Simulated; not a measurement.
# ZrC: a listed cell, distorted in several ways

Aim: see how energy, forces, stress and gap of ZrC answer to further strains and shifts, swapped elements. Nothing is relaxed unless a step says so.

Method: DFT PBE, scalar-relativistic, plane waves, PAW.

### Step 1. The starting structure

Symmetry: P6_3/mmc, No. 194, hexagonal system. The conventional cell has a = 3.391 Å, b = 3.391 Å, c = 5.290 Å, α = 90.00°, β = 90.00°, γ = 120.00°. Zr (site symmetry -6m2) is surrounded by 6 C at 2.36 Å. C (site symmetry -3m) is surrounded by 6 Zr at 2.36 Å.

Structure file:

```cif
data_structure
_symmetry_space_group_name_H-M 'P6_3/mmc'
_symmetry_Int_Tables_number 194
_cell_length_a 3.3915
_cell_length_b 3.3915
_cell_length_c 5.2901
_cell_angle_alpha 90.000
_cell_angle_beta 90.000
_cell_angle_gamma 120.000
_cell_volume 52.69
loop_
_atom_site_label
_atom_site_type_symbol
_atom_site_symmetry_multiplicity
_atom_site_Wyckoff_symbol
_atom_site_fract_x
_atom_site_fract_y
_atom_site_fract_z
_atom_site_occupancy
Zr1 Zr 2 c 0.33333 0.66667 0.25000 1
C1 C 2 a 0.00000 0.00000 0.00000 1
```

The structure comes from the Materials Project (structure only).

### Step 2. A distortion of lower symmetry

The change: strain xx, yy, zz, yz, xz, xy = +2.9, +2.9, +4.4, +0.0, +0.0, +0.0 %; atoms moved by 0.10 Å root mean square, at most 0.14 Å.

The input, input.yaml:

```yaml
crystal:
  lattice:
    - [3.4888794703, 0.0, 0.0]
    - [-1.7444397352, 3.021458252, 0.0]
    - [0.0, 0.0, 5.5213341172]
  atoms:
    - { symbol: Zr, position: [0.33333333, 0.66666667, 0.25] }
    - { symbol: Zr, position: [0.66666667, 0.33333333, 0.75] }
    - { symbol: C, position: [0.0, 0.0, 0.0267334479] }
    - { symbol: C, position: [0.0, 0.0, 0.4732665521] }
basis:
  ecutwfc: 420
kpoints:
  mp_grid: { grid: [12, 12, 8] }
hamiltonian:
  xc: pbe
scf:
  occupations: { method: gaussian, width: 0.1 }
output:
  forces: true
  stress: true
  eigenvalues: true
```

The run is started by

```sh
dft run input.yaml --threads 1 --pin off --max-ram 1331MiB --backend cpu --events-out ev --progress --plain --runs-dir out
```

Log, cut to the lines that bear on the results:

```text
Warning: RAYON_NUM_THREADS=1 ignored (pool sized by the plan → 1); use --threads N
[...]
Pseudopotentials: kind: paw
Pseudopotential: Zr, paw, valence charge 12, recommended cutoff 420 eV (normal), Zr.paw
Pseudopotential: C, paw, valence charge 4, recommended cutoff 420 eV (normal), C.paw
Functional definition: PBE
[...]
Crystal: 4 atoms, lattice volume = 58.203 Å³
Basis set: ecut = 420 eV, 1117 PW (Γ), exchange–correlation on 48×48×80 points (8 copies of the dense FFT grid, shifted against one another)
Bands: 20, of which v1, the nominal top of the filled ones, is band 16 counted from 1 (15 counted from 0)
Symmetry: 12 space group operations
Space group: P-6m2 (ITA 187), of the structure as read, at distance tolerance 3.9e-5 Å
k-points: 95 of 1152 (time reversal used)
[...]
SCF iter   1: F=—  HF=-8871.701650 eV  |F-HF|=—  |Δ(HF+E_count)|=         —  Δρ=7.74e-3  dr2=2.41e-2  ethr=1.77e-3  ⟨swp⟩=4.2  Hψ=7330  notcnv=0
[...]
SCF iter   6: F=-8871.697823 eV  HF=-8871.697823 eV  |F-HF|=6.06e-9  |Δ(HF+E_count)|=   4.04e-9  Δρ=6.06e-6  dr2=2.86e-8  ethr=3.13e-10  ⟨swp⟩=5.0  Hψ=8115  notcnv=0
[...]
SCF converged after 6 iterations
Free energy (F): -8871.697823 eV
[...]
E sigma→0 (E₀):  -8871.695959 eV
Entropy (-TS):   -0.003728 eV (-0.932 meV/atom)
Fermi energy:    13.498211 eV
[...]
--- Forces (eV/Å), atoms counted from 1 ---
  atom   1  Zr    -0.00000000     0.00000000    -0.00000000
  atom   2  Zr     0.00000000     0.00000000     0.00000000
  atom   3  C      0.00000000     0.00000000    -1.43580762
  atom   4  C      0.00000000     0.00000000     1.43580762
[...]
--- Stress (GPa, compression-positive) ---
      -16.336350       0.000000       0.000000
        0.000000     -16.336350      -0.000000
        0.000000      -0.000000     -20.820268
  P = ⅓ Tr σ = -17.8310 GPa (-178.310 kbar)
--- Band table (eV; the first three rows and the last of 95) ---
  k-point 0: bands = ["-35.6193", "-35.0821", "-13.8081", "-13.4397", "-13.4397", "-13.0568", "-12.9862", "-12.9862", "1.8151", "5.0762", "7.8357", "10.7222", "10.7222", "12.3981", "12.3981", "14.0036", "14.4731", "14.4731", "14.9118", "14.9118"]
[...]
```

Run time: 17 s. Hardware: 1 thread of an x86-64 CPU, shared host; peak memory 0.43 GiB.

### Step 3. A change within a subgroup

Against the listed cell: strain xx, yy, zz, yz, xz, xy = -4.9, -4.9, +1.1, +0.0, +0.0, +0.0 %; atoms moved by 0.06 Å root mean square, at most 0.08 Å.

The input, input.yaml:

```yaml
crystal:
  lattice:
    - [3.2269557579, 0.0, 0.0]
    - [-1.6134778789, 2.7946256632, 0.0]
    - [0.0, 0.0, 5.350835709]
  atoms:
    - { symbol: Zr, position: [0.33333333, 0.66666667, 0.2660400687] }
    - { symbol: Zr, position: [0.66666667, 0.33333333, 0.7339599313] }
    - { symbol: C, position: [0.0, 0.0, 0.0] }
    - { symbol: C, position: [0.0, 0.0, 0.5] }
basis:
  ecutwfc: 420
kpoints:
  mp_grid: { grid: [15, 15, 8] }
hamiltonian:
  xc: pbe
scf:
  occupations: { method: gaussian, width: 0.1 }
output:
  forces: true
  stress: true
  eigenvalues: true
  populations: true
```

The run is started by

```sh
dft run input.yaml --threads 1 --pin off --max-ram 1331MiB --backend cpu --events-out ev --progress --plain --runs-dir out
```

Log, cut to the lines that bear on the results:

```text
Warning: RAYON_NUM_THREADS=1 ignored (pool sized by the plan → 1); use --threads N
[...]
[... 4 set-up lines as earlier in the session ...]
[...]
Crystal: 4 atoms, lattice volume = 48.255 Å³
Basis set: ecut = 420 eV, 953 PW (Γ), exchange–correlation on 48×48×72 points (8 copies of the dense FFT grid, shifted against one another)
Bands: 20, of which v1, the nominal top of the filled ones, is band 16 counted from 1 (15 counted from 0)
[... 1 set-up line as earlier in the session ...]
Space group: P-3m1 (ITA 164), of the structure as read, at distance tolerance 3.6e-5 Å
k-points: 192 of 1800
[...]
SCF iter   1: F=—  HF=-8871.761184 eV  |F-HF|=—  |Δ(HF+E_count)|=         —  Δρ=9.98e-3  dr2=3.15e-2  ethr=1.77e-3  ⟨swp⟩=4.9  Hψ=16332  notcnv=0
[...]
Entropy (-TS):   -0.003922 eV (-0.981 meV/atom)
Fermi energy:    16.377062 eV
[...]
--- Forces (eV/Å), atoms counted from 1 ---
  atom   1  Zr    -0.00000000     0.00000000    -3.17331125
  atom   2  Zr     0.00000000    -0.00000000     3.17331125
  atom   3  C      0.00000000     0.00000000     0.00000000
  atom   4  C     -0.00000000     0.00000000     0.00000000
[...]
--- Stress (GPa, compression-positive) ---
       25.720149      -0.000000      -0.000000
        0.000000      25.720149       0.000000
       -0.000000      -0.000000      13.837010
  P = ⅓ Tr σ = 21.7591 GPa (217.591 kbar)
--- Band table (eV; the first three rows and the last of 192) ---
  k-point 0: bands = ["-31.6405", "-31.4877", "-10.3991", "-9.3977", "-9.3977", "-9.2947", "-9.2947", "-9.2644", "4.4181", "8.2408", "10.2393", "13.4803", "13.4803", "15.6026", "15.6026", "17.1199", "17.6093", "17.6093", "18.1261", "18.6541"]
[...]
--- Löwdin populations: 4 sites ---
  site symbol       q [e]
     0     Zr     11.3263
     1     Zr     11.3263
     2      C      4.6263
     3      C      4.6290
  spilling = 0.002880 (of n_electrons = 32.000000)
```

Run time: 25 s. Hardware: 1 thread of an x86-64 CPU, shared host; peak memory 0.45 GiB.

Per atom:

```
atom  Löwdin electrons
 Zr1             11.33
 Zr2             11.33
  C3              4.63
  C4              4.63
```

### Step 4. Substitution of an element, cell strained: C → Si, first probe

Against the listed cell: Si takes all sites of C, and lengths are scaled by 1.084 as a first guess of the size; strain xx, yy, zz, yz, xz, xy = +1.0, +1.0, +1.0, +0.0, +0.0, +0.0 %.

The input, input.yaml:

```yaml
crystal:
  lattice:
    - [3.7110219768, 0.0, 0.0]
    - [-1.8555109884, 3.2138393059, 0.0]
    - [0.0, 0.0, 5.7884830582]
  atoms:
    - { symbol: Zr, position: [0.33333333, 0.66666667, 0.25] }
    - { symbol: Zr, position: [0.66666667, 0.33333333, 0.75] }
    - { symbol: Si, position: [0.0, 0.0, 0.0] }
    - { symbol: Si, position: [0.0, 0.0, 0.5] }
basis:
  ecutwfc: 420
kpoints:
  mp_grid: { grid: [6, 6, 4] }
hamiltonian:
  xc: pbe
scf:
  occupations: { method: gaussian, width: 0.1 }
output:
  forces: true
  stress: true
  eigenvalues: true
```

The run is started by

```sh
dft run input.yaml --threads 1 --pin off --max-ram 1331MiB --backend cpu --events-out ev --progress --plain --runs-dir out
```

Log, cut to the lines that bear on the results:

```text
Warning: RAYON_NUM_THREADS=1 ignored (pool sized by the plan → 1); use --threads N
[...]
[... 2 set-up lines as earlier in the session ...]
Pseudopotential: Si, paw, valence charge 4, recommended cutoff 420 eV (normal), Si.paw
[... 1 set-up line as earlier in the session ...]
[...]
Crystal: 4 atoms, lattice volume = 69.037 Å³
Basis set: ecut = 420 eV, 1375 PW (Γ), exchange–correlation on 50×50×80 points (8 copies of the dense FFT grid, shifted against one another)
Bands: 20, of which v1, the nominal top of the filled ones, is band 16 counted from 1 (15 counted from 0)
Symmetry: 24 space group operations
Space group: P63/mmc (ITA 194), of the structure as read, at distance tolerance 4.1e-5 Å
k-points: 21 of 144
[...]
SCF iter   1: F=—  HF=-9641.597773 eV  |F-HF|=—  |Δ(HF+E_count)|=         —  Δρ=2.84e-3  dr2=4.29e-3  ethr=1.77e-3  ⟨swp⟩=5.1  Hψ=2057  notcnv=0
[...]
SCF converged after 6 iterations
Free energy (F): -9641.597666 eV
[...]
E sigma→0 (E₀):  -9641.596068 eV
Entropy (-TS):   -0.003196 eV (-0.799 meV/atom)
Fermi energy:    13.374900 eV
[...]
--- Forces (eV/Å), atoms counted from 1 ---
  atom   1  Zr     0.00000000    -0.00000000     0.00000000
  atom   2  Zr     0.00000000     0.00000000    -0.00000000
  atom   3  Si     0.00000000     0.00000000     0.00000000
  atom   4  Si     0.00000000    -0.00000000     0.00000000
[...]
--- Stress (GPa, compression-positive) ---
       23.604518      -0.000000      -0.000000
        0.000000      23.604518       0.000000
       -0.000000       0.000000       9.174154
  P = ⅓ Tr σ = 18.7944 GPa (187.944 kbar)
--- Band table (eV; the first three rows and the last of 21) ---
  k-point 0: bands = ["-34.8860", "-34.8473", "-13.2310", "-12.9696", "-12.9696", "-12.9161", "-12.9161", "-12.8268", "3.1936", "7.4244", "7.8122", "11.3962", "11.3962", "13.2558", "13.4899", "13.4899", "13.5575", "13.5575", "13.7779", "13.7779"]
[...]
```

Wall time 4 s (1 thread of an x86-64 CPU, shared host); peak memory 0.36 GiB.

### Step 5. One element swapped, cell strained: C → Si

input.yaml: that of step 4 with these lines changed.

```diff
@@ -13,3 +13,3 @@
 kpoints:
-  mp_grid: { grid: [6, 6, 4] }
+  mp_grid: { grid: [15, 15, 8] }
 hamiltonian:
```

The run is started by

```sh
dft run input.yaml --threads 1 --pin off --max-ram 1331MiB --backend cpu --events-out ev --progress --plain --runs-dir out
```

Log, cut to the lines that bear on the results:

```text
Warning: RAYON_NUM_THREADS=1 ignored (pool sized by the plan → 1); use --threads N
[...]
[... 4 set-up lines as earlier in the session ...]
[...]
Crystal: 4 atoms, lattice volume = 69.037 Å³
Basis set: ecut = 420 eV, 1375 PW (Γ), exchange–correlation on 50×50×80 points (8 copies of the dense FFT grid, shifted against one another)
Bands: 20, of which v1, the nominal top of the filled ones, is band 16 counted from 1 (15 counted from 0)
[... 2 set-up lines as earlier in the session ...]
k-points: 135 of 1800
[...]
SCF iter   1: F=—  HF=-9641.598110 eV  |F-HF|=—  |Δ(HF+E_count)|=         —  Δρ=3.20e-3  dr2=6.19e-3  ethr=1.77e-3  ⟨swp⟩=5.7  Hψ=29595  notcnv=0
[...]
SCF iter   6: F=-9641.597596 eV  HF=-9641.597596 eV  |F-HF|=1.18e-10  |Δ(HF+E_count)|=   8.22e-9  Δρ=1.32e-6  dr2=9.92e-10  ethr=6.77e-11  ⟨swp⟩=5.2  Hψ=12676  notcnv=0
[...]
SCF converged after 6 iterations
Free energy (F): -9641.597596 eV
[...]
E sigma→0 (E₀):  -9641.595507 eV
Entropy (-TS):   -0.004178 eV (-1.045 meV/atom)
Fermi energy:    13.550142 eV
[...]
--- Forces (eV/Å), atoms counted from 1 ---
  atom   1  Zr     0.00000000    -0.00000000     0.00000000
  atom   2  Zr    -0.00000000     0.00000000    -0.00000000
  atom   3  Si    -0.00000000    -0.00000000     0.00000000
  atom   4  Si    -0.00000000     0.00000000    -0.00000000
[...]
--- Stress (GPa, compression-positive) ---
       23.939561       0.000000      -0.000000
        0.000000      23.939561       0.000000
       -0.000000       0.000000       9.097559
  P = ⅓ Tr σ = 18.9922 GPa (189.922 kbar)
--- Band table (eV; the first three rows and the last of 135) ---
[... band rows left out ...]
[...]
```

Wall time 25 s (1 thread of an x86-64 CPU, shared host); peak memory 0.48 GiB.

### Step 6. Results

```
step                                        case  energy (meV/atom)  pressure (GPa)  largest force (eV/Å)  gap on the mesh (eV)
   2              a distortion of lower symmetry               +0.0           -17.8                  1.44                  0.00
   3                  a change within a subgroup             -14.3*            21.8                  3.17                  0.00
   5  one element swapped, cell strained: C → Si                n/a            19.0                  0.00                  0.00
```

Energies are counted from step 2, with the smearing taken to zero; a star marks another k mesh, which can shift energies by itself, so starred rows don't rank against the others. Other atoms or functionals have another zero of energy (n/a). A gap of 0.00 means none on the mesh at this level.

In words: Among the distorted cells of the listed formula and level the largest force, 3.17 eV/Å, comes in step 3, shared by 2 atoms. The distorted cells of the listed formula and level show no gap on the mesh.
